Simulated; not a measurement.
Write the native input for the program that does the following.

- Task: single point
- Functional: PBEsol
- Potentials or basis: built-in PAW
- Cutoff: 420 eV (not typed: the program's choice for these potentials)
- k mesh: 7 × 7 × 5
- Occupations: fermi-dirac, width 0.05 eV
- Spin: no spin polarisation

TiSe:

```xyz
4
Lattice="4.1784 0.0000 0.0000 0.0000 4.1784 0.0000 0.0000 0.0000 5.9844" Properties=species:S:1:pos:R:3 pbc="T T T"
Se    0.0000    2.0892    4.5515
Se    2.0892    0.0000    1.4329
Ti    0.0000    0.0000    0.0000
Ti    2.0892    2.0892    0.0000
```

The cell comes from a database or a generator and needn't be the stable form of this composition.

One way to write it, as run:

input.yaml

```yaml
crystal:
  lattice:
    - [4.178357, 0.0, 0.0]
    - [0.0, 4.178357, 0.0]
    - [0.0, 0.0, 5.984423]
  atoms:
    - { symbol: Se, position: [0.0, 0.5, 0.760556] }
    - { symbol: Se, position: [0.5, 0.0, 0.239444] }
    - { symbol: Ti, position: [0.0, 0.0, 0.0] }
    - { symbol: Ti, position: [0.5, 0.5, 0.0] }
hamiltonian:
  xc: pbesol
  pseudopotentials: { kind: paw }
kpoints:
  mp_grid: { grid: [7, 7, 5] }
scf:
  occupations: { method: fermi_dirac, width: 0.05 }
output:
  forces: true
  stress: true
  eigenvalues: true
  write_density: true
  write_potential: true
  elf: true
  volumetric_format: npy
```

Potentials or basis: built-in PAW.

Launch:

```bash
$ dft run input.yaml --threads 2 --pin off --max-ram 5632MiB --backend cpu --events-out ev --progress --plain --runs-dir out
```

Results of the run:

The pressure is -2.8 GPa. The largest force is 0.344 eV/Å. The band gap on the k mesh is none (metal or under the smearing width).

Caveat: this functional lacks dispersion, which binds the layers, so the pressure and a relaxed spacing across them are unreliable; the PAW data sets come from PBE, with cores solved anew for the run's functional, which leaves a small shift of forces and pressure.

Wall time 4.3 s on 2 threads of Arm Neoverse V2, with other jobs on the host, peak memory 0.41 GiB.
